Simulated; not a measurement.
**Zr2W: a trial structure relaxed**

Where does Zr2W go from the start given, anti-CuCl2 type (C2/m, No. 12)?

Method: DFT PBE, scalar-relativistic, plane waves, PAW.

## 1. The system as given

The structure is monoclinic, space group C2/m (No. 12). Conventional cell: a = 6.323 Å, b = 3.022 Å, c = 6.077 Å, α = 90.00°, β = 119.50°, γ = 90.00°. Around Zr (site symmetry m) lie 2 W at 2.07 Å. W (site symmetry 2/m) has 4 Zr at 2.07 Å as nearest neighbours.

Structure file:

```cif
data_structure
_symmetry_space_group_name_H-M 'P 1'
_symmetry_Int_Tables_number 1
_cell_length_a 3.5038
_cell_length_b 3.5038
_cell_length_c 6.0765
_cell_angle_alpha 116.382
_cell_angle_beta 116.382
_cell_angle_gamma 51.089
_cell_volume 50.52
loop_
_atom_site_label
_atom_site_type_symbol
_atom_site_fract_x
_atom_site_fract_y
_atom_site_fract_z
_atom_site_occupancy
Zr1 Zr 0.72460 0.72460 0.22940 1
Zr2 Zr 0.27540 0.27540 0.77060 1
W1 W 0.00000 0.00000 0.00000 1
```

This is candidate A: anti-CuCl2 type (C2/m, No. 12).

## 2. Probe: one point at the start (candidate A)

input.yaml

```yaml
crystal:
  lattice:
    - [3.1612989263, -1.5108644235, 0.0]
    - [3.1612989263, 1.5108644235, 0.0]
    - [-2.9926517472, 0.0, 5.2884696522]
  atoms:
    - { symbol: Zr, position: [0.7246, 0.7246, 0.2294] }
    - { symbol: Zr, position: [0.2754, 0.2754, 0.7706] }
    - { symbol: W, position: [0.0, 0.0, 0.0] }
basis:
  ecutwfc: 420
kpoints:
  mp_grid: { grid: [6, 6, 4] }
hamiltonian:
  xc: pbe
scf:
  occupations: { method: gaussian, width: 0.1 }
  lower_state_search: "off"
output:
  forces: true
  stress: true
  eigenvalues: true
```

Command:

```console
$ dft run input.yaml --threads 1 --pin off --max-ram 2560MiB --backend cpu --events-out ev --progress --plain --runs-dir out
```

Log, cut to the lines that bear on the results:

```text
[...]
SCF converged after 8 iterations
Free energy (F): -18738.412332 eV
[...]
E sigma→0 (E₀):  -18738.407041 eV
Entropy (-TS):   -0.010583 eV (-3.528 meV/atom)
Fermi energy:    19.821599 eV
[...]
--- Forces (eV/Å), atoms counted from 1 ---
  atom   1  Zr     7.02385132     0.00000000    15.55347554
  atom   2  Zr    -7.02385132     0.00000000   -15.55347554
  atom   3  W      0.00000000     0.00000000     0.00000000
[...]
--- Stress (GPa, compression-positive) ---
       73.116985       0.000000      54.191072
        0.000000     194.912677       0.000000
       54.191072       0.000000     114.998797
  P = ⅓ Tr σ = 127.6762 GPa (1276.762 kbar)
--- Band table (eV; the first three rows and the last of 47) ---
  k-point 0: bands = ["-53.3494", "-28.7644", "-28.4379", "-19.1884", "-18.2868", "-17.4172", "-7.6405", "-7.1073", "-6.4214", "-6.0441", "-5.8336", "-5.5688", "12.8816", "13.5327", "16.2725", "16.5581", "16.6796", "16.9685", "17.1686", "19.8515", "21.2655", "22.5533", "23.9349"]
[...]
```

Run time: 3.6 s. Hardware: 1 thread of an Arm CPU, shared host; peak memory 0.35 GiB.

From the probe: pressure 127.7 GPa, largest force 17.07 eV/Å, gap on this mesh none (metal). Stress or forces are large, so a loose relaxation on a coarse mesh comes first.

## 3. A loose first relaxation (candidate A)

input.yaml: that of step 2 with these lines changed.

```diff
@@ -22 +22,6 @@
   eigenvalues: true
+relax:
+  adjacent_minimum: "off"
+  f_tol: 0.04
+  max_steps: 70
+  cell: { stress_tol: 0.4 }
```

Command:

```console
$ dft run input.yaml --threads 1 --pin off --max-ram 2560MiB --backend cpu --events-out ev --progress --plain --runs-dir out
```

Log:

```text
Warning: RAYON_NUM_THREADS=1 ignored (pool sized by the plan → 1); use --threads N
Engine: dft, aarch64-unknown-linux-gnu
Pseudopotentials: kind: paw
Pseudopotential: Zr, paw, valence charge 12, recommended cutoff 420 eV (normal), Zr.paw
Pseudopotential: W, paw, valence charge 14, recommended cutoff 420 eV (normal), W.paw
Functional definition: PBE
  parameter kappa = 0.804
  parameter beta = 0.06672455060314922
  exchange = pbe_x(kappa = kappa, mu = beta*pi^2/3)
  correlation = pbe_c(beta = beta)
Crystal: 3 atoms, lattice volume = 50.519 Å³
Basis set: ecut = 420 eV, 993 PW (Γ), exchange–correlation on 48×48×90 points (8 copies of the dense FFT grid, shifted against one another)
Bands: 23, of which v1, the nominal top of the filled ones, is band 19 counted from 1 (18 counted from 0)
Symmetry: 4 space group operations
Space group: C2/m (ITA 12), of the structure as read, at distance tolerance 3.7e-5 Å
k-points: 47 of 144
Non-local potential: Zr, projectors of the file, l = 0: 3, l = 1: 2, l = 2: 2, l = 3: 2
Non-local potential: W, projectors of the file, l = 0: 3, l = 1: 2, l = 2: 2, l = 3: 1
PAW form: soft (Blöchl's): semilocal exchange-correlation on the pseudo side does not see the compensation charge
PAW one-centre angular grid: Zr, 590 points (default); XC on 64 Gauss nodes
PAW one-centre angular grid: W, 590 points (default); XC on 64 Gauss nodes
Initial density: superposition of atomic densities (neutral atoms: chi_scale 0, normalization atom), corrected by the library's trained network
Initial wavefunctions: pseudopotential atomic-orbital guess
Functional: x = pbe(κ = 0.804, μ = 0.2195149727645171), c = pbe(β = 0.06672455060314922)
SCF iter   1: F=—  HF=-18738.483570 eV  |F-HF|=—  |Δ(HF+E_count)|=         —  Δρ=2.42e-2  dr2=3.19e-1  ethr=1.77e-3  ⟨swp⟩=5.4  Hψ=4460  notcnv=0
preconditioner: auto → Kerker (q_TF=auto, 2.602 Å⁻¹)  [metal: Δε(μ)=0.054 eV  Ē_g=4.854 eV  σ=0.100 eV  W_gap=0.29  n_scr=18 (ndim 8)  ℏωp=19.5 eV  f_vac=0.000  D(μ)=2.08/eV (n_scr^D=18)]
SCF iter   2: F=—  HF=-18738.440538 eV  |F-HF|=—  |Δ(HF+E_count)|=   4.30e-2  Δρ=1.37e-2  dr2=1.33e-1  ethr=8.40e-4  ⟨swp⟩=1.0  Hψ=1459  notcnv=0
SCF iter   3: F=—  HF=-18738.413003 eV  |F-HF|=—  |Δ(HF+E_count)|=   2.75e-2  Δρ=2.11e-3  dr2=3.81e-3  ethr=3.50e-4  ⟨swp⟩=2.1  Hψ=1530  notcnv=0
SCF iter   4: F=—  HF=-18738.412448 eV  |F-HF|=—  |Δ(HF+E_count)|=   5.55e-4  Δρ=9.13e-4  dr2=1.07e-3  ethr=1.00e-5  ⟨swp⟩=2.0  Hψ=1421  notcnv=0
SCF iter   5: F=—  HF=-18738.412331 eV  |F-HF|=—  |Δ(HF+E_count)|=   1.17e-4  Δρ=2.99e-4  dr2=4.42e-5  ethr=2.81e-6  ⟨swp⟩=2.0  Hψ=1411  notcnv=0
SCF iter   6: F=—  HF=-18738.412332 eV  |F-HF|=—  |Δ(HF+E_count)|=   2.20e-7  Δρ=6.12e-5  dr2=1.78e-6  ethr=1.16e-7  ⟨swp⟩=2.0  Hψ=1365  notcnv=0
SCF iter   7: F=—  HF=-18738.412332 eV  |F-HF|=—  |Δ(HF+E_count)|=   3.52e-7  Δρ=1.44e-5  dr2=1.36e-7  ethr=4.67e-9  ⟨swp⟩=2.0  Hψ=1289  notcnv=0
SCF iter   8: F=-18738.412332 eV  HF=-18738.412332 eV  |F-HF|=7.75e-10  |Δ(HF+E_count)|=   1.31e-8  Δρ=3.09e-6  dr2=5.76e-9  ethr=2.63e-10  ⟨swp⟩=4.3  Hψ=3561  notcnv=0
SCF 1 converged in 8 iterations: F = -18738.412332 eV  dr2 = 5.76e-9
relax step   1: F+E_penalty+E_count = -18738.41233202 eV  Δ(F+E_penalty+E_count) = +0.000e0 eV  max|allowed force component| = 1.555e1 eV/Å  Δτ_max = 0.0000 Å  P = +127.676 GPa  Ω = 50.519 Å³  (8 SCF iters, dr2 threshold 1.00e-7 eV, accepted)
Crystal: 3 atoms, lattice volume = 55.402 Å³
Basis set: ecut = 420 eV, 1061 PW (Γ), exchange–correlation on 48×48×90 points (8 copies of the dense FFT grid, shifted against one another)
Initial density: handed on by an earlier stage of this run
Initial wavefunctions: those handed on with the density
SCF iter   1: F=—  HF=-18747.737851 eV  |F-HF|=—  |Δ(HF+E_count)|=         —  Δρ=7.51e-2  dr2=1.29e1  ethr=3.10e-3  ⟨swp⟩=6.8  Hψ=5170  notcnv=0
preconditioner: auto → Kerker (q_TF=auto, 2.562 Å⁻¹)  [metal: Δε(μ)=0.038 eV  Ē_g=3.863 eV  σ=0.100 eV  W_gap=0.21  n_scr=18 (ndim 8)  ℏωp=18.7 eV  f_vac=0.000  D(μ)=2.95/eV (n_scr^D=28)]
SCF iter   2: F=—  HF=-18746.308274 eV  |F-HF|=—  |Δ(HF+E_count)|=    1.43e0  Δρ=2.12e-2  dr2=7.39e-1  ethr=3.10e-3  ⟨swp⟩=2.8  Hψ=2028  notcnv=0  defer=1
SCF iter   3: F=—  HF=-18746.185181 eV  |F-HF|=—  |Δ(HF+E_count)|=   1.23e-1  Δρ=1.10e-2  dr2=2.21e-1  ethr=1.95e-3  ⟨swp⟩=2.0  Hψ=1261  notcnv=0  defer=1
SCF iter   4: F=—  HF=-18746.132378 eV  |F-HF|=—  |Δ(HF+E_count)|=   5.28e-2  Δρ=2.07e-3  dr2=6.26e-3  ethr=5.83e-4  ⟨swp⟩=2.0  Hψ=1578  notcnv=0  defer=1
SCF iter   5: F=—  HF=-18746.131149 eV  |F-HF|=—  |Δ(HF+E_count)|=   1.23e-3  Δρ=4.26e-4  dr2=9.22e-5  ethr=1.65e-5  ⟨swp⟩=1.8  Hψ=1517  notcnv=0  defer=1
SCF iter   6: F=—  HF=-18746.131143 eV  |F-HF|=—  |Δ(HF+E_count)|=   5.81e-6  Δρ=9.05e-5  dr2=5.38e-6  ethr=2.43e-7  ⟨swp⟩=2.0  Hψ=1401  notcnv=0  defer=1
SCF iter   7: F=-18746.131143 eV  HF=-18746.131143 eV  |F-HF|=2.30e-8  |Δ(HF+E_count)|=   1.87e-7  Δρ=2.14e-5  dr2=2.59e-7  ethr=7.89e-10  ⟨swp⟩=4.6  Hψ=5613  notcnv=0
SCF 2 converged in 7 iterations: F = -18746.131143 eV  dr2 = 2.59e-7
relax step   2: F+E_penalty+E_count = -18746.13114271 eV  Δ(F+E_penalty+E_count) = -7.719e0 eV  max|allowed force component| = 8.102e0 eV/Å  Δτ_max = 0.1666 Å  P = +59.625 GPa  Ω = 55.402 Å³  energy of the carried Pulay correction = -4.143e-3 eV  (7 SCF iters, dr2 threshold 3.00e-7 eV, accepted)
Crystal: 3 atoms, lattice volume = 58.704 Å³
Basis set: ecut = 420 eV, 1149 PW (Γ), exchange–correlation on 48×48×90 points (8 copies of the dense FFT grid, shifted against one another)
SCF iter   1: F=—  HF=-18750.970722 eV  |F-HF|=—  |Δ(HF+E_count)|=         —  Δρ=6.94e-2  dr2=1.29e1  ethr=3.10e-3  ⟨swp⟩=7.1  Hψ=5623  notcnv=0
preconditioner: auto → Kerker (q_TF=auto, 2.538 Å⁻¹)  [metal: Δε(μ)=0.057 eV  Ē_g=3.589 eV  σ=0.100 eV  W_gap=0.31  n_scr=18 (ndim 8)  ℏωp=18.1 eV  f_vac=0.000  D(μ)=2.96/eV (n_scr^D=28)]
SCF iter   2: F=—  HF=-18749.686812 eV  |F-HF|=—  |Δ(HF+E_count)|=    1.28e0  Δρ=1.90e-2  dr2=4.63e-1  ethr=3.10e-3  ⟨swp⟩=2.7  Hψ=2007  notcnv=0
SCF iter   3: F=—  HF=-18749.611535 eV  |F-HF|=—  |Δ(HF+E_count)|=   7.53e-2  Δρ=1.02e-2  dr2=2.00e-1  ethr=1.22e-3  ⟨swp⟩=2.0  Hψ=1256  notcnv=0
SCF iter   4: F=—  HF=-18749.567303 eV  |F-HF|=—  |Δ(HF+E_count)|=   4.42e-2  Δρ=1.77e-3  dr2=5.30e-3  ethr=5.28e-4  ⟨swp⟩=2.0  Hψ=1553  notcnv=0
SCF iter   5: F=—  HF=-18749.566239 eV  |F-HF|=—  |Δ(HF+E_count)|=   1.06e-3  Δρ=4.33e-4  dr2=8.97e-5  ethr=1.39e-5  ⟨swp⟩=2.0  Hψ=1406  notcnv=0
SCF iter   6: F=—  HF=-18749.566230 eV  |F-HF|=—  |Δ(HF+E_count)|=   9.22e-6  Δρ=1.03e-4  dr2=9.21e-6  ethr=2.36e-7  ⟨swp⟩=2.0  Hψ=1842  notcnv=0
SCF iter   7: F=-18749.566229 eV  HF=-18749.566229 eV  |F-HF|=3.80e-8  |Δ(HF+E_count)|=   8.16e-7  Δρ=1.76e-5  dr2=1.92e-7  ethr=7.89e-10  ⟨swp⟩=4.5  Hψ=5002  notcnv=0
SCF 3 converged in 7 iterations: F = -18749.566229 eV  dr2 = 1.92e-7
relax step   3: F+E_penalty+E_count = -18749.56622891 eV  Δ(F+E_penalty+E_count) = -3.435e0 eV  max|allowed force component| = 3.385e0 eV/Å  Δτ_max = 0.1741 Å  P = +24.873 GPa  Ω = 58.704 Å³  energy of the carried Pulay correction = -6.735e-3 eV  (7 SCF iters, dr2 threshold 3.00e-7 eV, accepted)
[... from here on, the SCF cycles and remarks between the steps are left out ...]
relax step   4: F+E_penalty+E_count = -18750.63338116 eV  Δ(F+E_penalty+E_count) = -1.067e0 eV  max|allowed force component| = 8.773e-1 eV/Å  Δτ_max = 0.1048 Å  P = +10.050 GPa  Ω = 60.820 Å³  energy of the carried Pulay correction = -8.316e-3 eV  (7 SCF iters, dr2 threshold 3.00e-7 eV, accepted)
relax step   5: F+E_penalty+E_count = -18751.01264570 eV  Δ(F+E_penalty+E_count) = -3.793e-1 eV  max|allowed force component| = 3.504e-1 eV/Å  Δτ_max = 0.0313 Å  P = +7.152 GPa  Ω = 60.618 Å³  energy of the carried Pulay correction = -8.168e-3 eV  (6 SCF iters, dr2 threshold 3.00e-7 eV, accepted)
relax step   6: F+E_penalty+E_count = -18751.26970726 eV  Δ(F+E_penalty+E_count) = -2.571e-1 eV  max|allowed force component| = 1.586e-1 eV/Å  Δτ_max = 0.0195 Å  P = +2.798 GPa  Ω = 61.824 Å³  energy of the carried Pulay correction = -9.046e-3 eV  (6 SCF iters, dr2 threshold 3.00e-7 eV, accepted)
relax step   7: F+E_penalty+E_count = -18751.38317012 eV  Δ(F+E_penalty+E_count) = -1.135e-1 eV  max|allowed force component| = 7.249e-2 eV/Å  Δτ_max = 0.0153 Å  P = -0.100 GPa  Ω = 62.575 Å³  energy of the carried Pulay correction = -9.584e-3 eV  (6 SCF iters, dr2 threshold 3.00e-7 eV, accepted)
relax step   8: F+E_penalty+E_count = -18751.39390439 eV  Δ(F+E_penalty+E_count) = -1.073e-2 eV  max|allowed force component| = 3.830e-2 eV/Å  Δτ_max = 0.0283 Å  P = +0.228 GPa  Ω = 62.324 Å³  energy of the carried Pulay correction = -9.405e-3 eV  (6 SCF iters, dr2 threshold 3.00e-7 eV, accepted)
relax step   9: F+E_penalty+E_count = -18751.39620769 eV  Δ(F+E_penalty+E_count) = -2.303e-3 eV  max|allowed force component| = 1.982e-2 eV/Å  Δτ_max = 0.0230 Å  P = +0.118 GPa  Ω = 62.289 Å³  energy of the carried Pulay correction = -9.379e-3 eV  (6 SCF iters, dr2 threshold 3.00e-7 eV, accepted)
relax step  10: F+E_penalty+E_count = -18751.39685193 eV  Δ(F+E_penalty+E_count) = -6.442e-4 eV  max|allowed force component| = 1.977e-2 eV/Å  Δτ_max = 0.0040 Å  P = -0.010 GPa  Ω = 62.302 Å³  energy of the carried Pulay correction = -9.389e-3 eV  (6 SCF iters, dr2 threshold 3.00e-7 eV, accepted)
relax step  11: F+E_penalty+E_count = -18751.46314078 eV  Δ(F+E_penalty+E_count) = -6.629e-2 eV  max|allowed force component| = 1.830e-2 eV/Å  Δτ_max = 0.0000 Å  P = +1.304 GPa  Ω = 62.302 Å³  stress off target by 3.79e0 GPa  SCF on the basis re-selected at this cell (its energy is not comparable with the rows above)  (6 SCF iters)
relax step  12: F+E_penalty+E_count = -18751.52341077 eV  Δ(F+E_penalty+E_count) = -6.027e-2 eV  max|allowed force component| = 6.489e-2 eV/Å  Δτ_max = 0.0638 Å  P = +0.942 GPa  Ω = 62.133 Å³  energy of the carried Pulay correction = +3.577e-5 eV  (6 SCF iters, dr2 threshold 3.00e-7 eV, accepted)
relax step  13: F+E_penalty+E_count = -18751.50785924 eV  Δ(F+E_penalty+E_count) = +1.555e-2 eV  max|allowed force component| = 1.065e-1 eV/Å  Δτ_max = 0.0878 Å  P = +1.558 GPa  Ω = 61.323 Å³  energy of the carried Pulay correction = +1.901e-4 eV  (6 SCF iters, dr2 threshold 3.00e-7 eV, rejected (line search))
relax step  14: F+E_penalty+E_count = -18751.54835791 eV  Δ(F+E_penalty+E_count) = -2.495e-2 eV  max|allowed force component| = 8.606e-2 eV/Å  Δτ_max = 0.0175 Å  P = -0.398 GPa  Ω = 62.504 Å³  energy of the carried Pulay correction = -3.802e-5 eV  (7 SCF iters, accepted)
relax step  15: F+E_penalty+E_count = -18751.55436260 eV  Δ(F+E_penalty+E_count) = -6.005e-3 eV  max|allowed force component| = 1.413e-1 eV/Å  Δτ_max = 0.0538 Å  P = -0.499 GPa  Ω = 62.866 Å³  energy of the carried Pulay correction = -1.121e-4 eV  (6 SCF iters, dr2 threshold 3.00e-7 eV, accepted)
relax step  16: F+E_penalty+E_count = -18751.55578689 eV  Δ(F+E_penalty+E_count) = -1.424e-3 eV  max|allowed force component| = 4.134e-2 eV/Å  Δτ_max = 0.0259 Å  P = +0.938 GPa  Ω = 61.699 Å³  energy of the carried Pulay correction = +1.096e-4 eV  (6 SCF iters, dr2 threshold 3.00e-7 eV, accepted)
relax step  17: F+E_penalty+E_count = -18751.55700392 eV  Δ(F+E_penalty+E_count) = -1.217e-3 eV  max|allowed force component| = 3.381e-2 eV/Å  Δτ_max = 0.0113 Å  P = -0.638 GPa  Ω = 62.612 Å³  energy of the carried Pulay correction = -6.144e-5 eV  (6 SCF iters, dr2 threshold 3.00e-7 eV, accepted)
relax step  18: F+E_penalty+E_count = -18751.55913849 eV  Δ(F+E_penalty+E_count) = -2.135e-3 eV  max|allowed force component| = 1.629e-2 eV/Å  Δτ_max = 0.0056 Å  P = +0.052 GPa  Ω = 62.300 Å³  energy of the carried Pulay correction = -2.999e-6 eV  (5 SCF iters, dr2 threshold 3.00e-7 eV, accepted)
Basis set: ecut = 420 eV, 1211 PW (Γ), exchange–correlation on 48×48×100 points (8 copies of the dense FFT grid, shifted against one another)
iter 1 solved again at ethr=6.64e-8 eV; its pass at ethr=3.10e-3 eV (dr2=2.52e-5 eV) is discarded
SCF iter   1: F=—  HF=-18751.559396 eV  |F-HF|=—  |Δ(HF+E_count)|=         —  Δρ=1.57e-4  dr2=1.21e-6  ethr=6.64e-8  ⟨swp⟩=3.0  Hψ=7294  notcnv=0
preconditioner: auto → Resta (q_TF=auto, 2.513 Å⁻¹)  ε∞=29.8  [insulator: Δε(μ)=0.115 eV  Ē_g=3.278 eV  σ=0.100 eV  W_gap=0.52  n_scr=18 (ndim 8)  ℏωp=17.6 eV  f_vac=0.000  D(μ)=1.38/eV (n_scr^D=4)  ε∞_Penn≈29.8]
SCF iter   2: F=—  HF=-18751.559404 eV  |F-HF|=—  |Δ(HF+E_count)|=   7.79e-6  Δρ=8.11e-5  dr2=3.08e-7  ethr=3.19e-9  ⟨swp⟩=1.8  Hψ=1310  notcnv=0
SCF iter   3: F=—  HF=-18751.559409 eV  |F-HF|=—  |Δ(HF+E_count)|=   4.88e-6  Δρ=1.08e-5  dr2=1.17e-7  ethr=8.11e-10  ⟨swp⟩=3.0  Hψ=2035  notcnv=0
SCF iter   4: F=-18751.559409 eV  HF=-18751.559409 eV  |F-HF|=1.82e-10  |Δ(HF+E_count)|=   3.00e-8  Δρ=2.00e-6  dr2=1.10e-9  ethr=5.05e-12  ⟨swp⟩=3.9  Hψ=4406  notcnv=0
SCF 19 converged in 4 iterations: F = -18751.559409 eV  dr2 = 1.10e-9
relax step  19: F+E_penalty+E_count = -18751.55940875 eV  Δ(F+E_penalty+E_count) = -2.703e-4 eV  max|allowed force component| = 1.567e-2 eV/Å  Δτ_max = 0.0000 Å  P = +0.053 GPa  Ω = 62.300 Å³  stress off target by 1.07e-1 GPa  SCF on the basis re-selected at this cell (its energy is not comparable with the rows above)  (4 SCF iters)
basis re-selected at this cell: Δ(F+E_penalty+E_count) = -2.703e-4 eV, ΔP = +0.000 GPa vs the last step (what re-selecting the basis moved, of the pressure what is left beyond the Pulay correction that the steps carried, after the strain that the cell walked since its last selection, with what the two solves' SCF thresholds leave and, on support functions, any second-order correction that the steps lacked; it is no measure of the basis error at this ecutwfc). The dense FFT grid was sized anew with the basis: this SCF ran on 24×24×50 points, the steps before it on 24×24×48, so part of this shift can come from that change (see relax.cell in the input reference). This SCF's stress stands 1.07e-1 GPa from its target on what of the cell is left free (relax.cell.stress_tol is 4.00e-1 GPa) and its largest allowed force component is 1.57e-2 eV/Å (relax.f_tol is 4.00e-2 eV/Å): within both
SCF converged after 4 iterations
Free energy (F): -18751.559409 eV
Harris-Foulkes:  -18751.559409 eV  (|F-HF|=1.82e-10)
Internal energy: -18751.552504 eV  (E = F + TS)
E sigma→0 (E₀):  -18751.555957 eV
Entropy (-TS):   -0.006904 eV (-2.301 meV/atom)
Fermi energy:    15.885037 eV
--- Per-component energies (eV) ---
  E_band       = -308.139357
  E_kinetic    = 1116.034566
  E_local      = -2139.960557  (includes V_loc(G=0)·N_el)
  E_nonlocal   = 163.520388
  E_hartree    = 729.222459
  E_xc         = -589.479247
  E_vxc        = -619.734878  (∫ρ·V_xc dr)
  E_paw        = -14471.113544  (= ΣΔE_a)
  E_vpaw       = -286.443404  (= ΣTr[D̂ρ^β])
  E_aug_tail   = -0.000011  (compensation charges beyond the density's cutoff)
  E_ewald      = -3559.776558
  E_smearing   = -0.006904  (= −TS)
  E_closure    = 0.000000  (closes the sum)
  Σ components = -18751.559409   (vs F -18751.559409, Δ=0.00e0)
--- Forces (eV/Å), atoms counted from 1 ---
  atom   1  Zr     0.00282576     0.00000000     0.01567261
  atom   2  Zr    -0.00282576    -0.00000000    -0.01567261
  atom   3  W      0.00000000     0.00000000    -0.00000000
  max |Σ_I F_I| component: 2.52e-29 eV/Å
--- Stress (GPa, compression-positive) ---
        0.097964       0.000000      -0.005736
        0.000000      -0.043513       0.000000
       -0.005736       0.000000       0.103618
  P = ⅓ Tr σ = 0.0527 GPa (0.527 kbar)
--- Band table (eV; the first three rows and the last of 47) ---
  k-point 0: bands = ["-57.6593", "-32.5159", "-32.4706", "-21.8786", "-21.8067", "-21.7123", "-10.8192", "-10.3669", "-10.2527", "-10.1852", "-9.9918", "-9.9882", "9.1991", "11.9335", "12.7319", "14.2496", "15.1321", "15.4508", "15.9826", "16.3419", "16.6979", "16.8316", "17.4354"]
  k-point 1: bands = ["-57.6593", "-32.5177", "-32.4687", "-21.8788", "-21.8067", "-21.7123", "-10.7929", "-10.3958", "-10.2479", "-10.1891", "-9.9930", "-9.9871", "9.3931", "11.7098", "12.4446", "14.3227", "15.1035", "15.5918", "16.1275", "16.3197", "16.8200", "16.8204", "17.8140"]
  k-point 2: bands = ["-57.6593", "-32.5195", "-32.4670", "-21.8790", "-21.8068", "-21.7123", "-10.7622", "-10.4288", "-10.2428", "-10.1936", "-9.9938", "-9.9862", "9.6533", "11.3463", "12.2871", "14.3536", "15.0806", "15.7045", "16.2913", "16.4825", "16.8278", "16.9505", "17.5883"]
  k-point 46: bands = ["-57.6503", "-32.4368", "-32.4181", "-22.0329", "-21.8466", "-21.7467", "-10.8778", "-10.8551", "-10.4912", "-10.4455", "-10.1069", "-10.0532", "11.6680", "12.8007", "13.4076", "13.4267", "14.7018", "15.2633", "15.7364", "16.4483", "16.5266", "17.6856", "18.9779"]
--- Relaxed structure (17 steps of the walk, 16 accepted, 2 SCFs on fresh bases) ---
  F+E_penalty+E_count = -18751.55940875 eV   max|allowed force component| = 1.567e-2 eV/Å   (the final SCF, on the basis selected at the relaxed cell)
  cell:  # Å, volume = 62.3001 Å³
    - [2.9580043080917937, -1.4735167207935407, 0.18870947539381405]
    - [2.9580043080917937, 1.4735167207935407, 0.18870947539381405]
    - [-2.484514312072971, 0.0, 6.988186623895509]
  atoms:
    - { symbol: Zr, position: [0.8130884966197739, 0.8130884966197739, 0.3054717030331286] }
    - { symbol: Zr, position: [0.18691150338022605, 0.18691150338022605, 0.6945282969668718] }
    - { symbol: W, position: [-8.409941438561769e-19, -8.409941438561769e-19, -1.776774652436325e-18] }
```

Run time: 78 s. Hardware: 1 thread of an Arm CPU, shared host; peak memory 0.38 GiB.

Relaxation path:

```csv
step,E - E(step 1) (eV/cell),largest force component (eV/Å),pressure (GPa),volume (Å³)
1,0.0000,15.5535,127.68,50.52
2,-7.7188,8.1022,59.62,55.40
3,-11.1539,3.3847,24.87,58.70
4,-12.2210,0.8773,10.05,60.82
5,-12.6003,0.3504,7.15,60.62
6,-12.8574,0.1586,2.80,61.82
7,-12.9708,0.0725,-0.10,62.58
8,-12.9816,0.0383,0.23,62.32
9,-12.9839,0.0198,0.12,62.29
10,-12.9845,0.0198,-0.01,62.30
11,-13.0508,0.0183,1.30,62.30
12,-13.1111,0.0649,0.94,62.13
13,-13.0955,0.1065,1.56,61.32
14,-13.1360,0.0861,-0.40,62.50
15,-13.1420,0.1413,-0.50,62.87
16,-13.1435,0.0413,0.94,61.70
17,-13.1447,0.0338,-0.64,62.61
18,-13.1468,0.0163,0.05,62.30
19,-13.1471,0.0157,0.05,62.30
```

Step 1 is the start. Steps 11, 19 each repeat the geometry before them on a plane-wave basis chosen anew, so the energy can jump there without any move. Step 13 was tried and not accepted.

Lengths and angles in the start's conventional setting:

|  | before | after | change |
| --- | --- | --- | --- |
| a (Å) | 6.323 | 5.928 | -6.2 % |
| b (Å) | 3.022 | 2.947 | -2.5 % |
| c (Å) | 6.077 | 7.417 | +22.1 % |
| β (°) | 119.50 | 105.92 | -11.4 % |
| volume (Å³/atom) | 16.84 | 20.77 | +23.3 % |
| shortest distance (Å) | 2.072 | 2.782 | +34.3 % |
| space group (0.01 Å) | C2/m | C2/m | same |

Forces and stress were held to the start's 4 operations: a distortion of lower symmetry was not tested.

(Continued in part 2 of 2.)
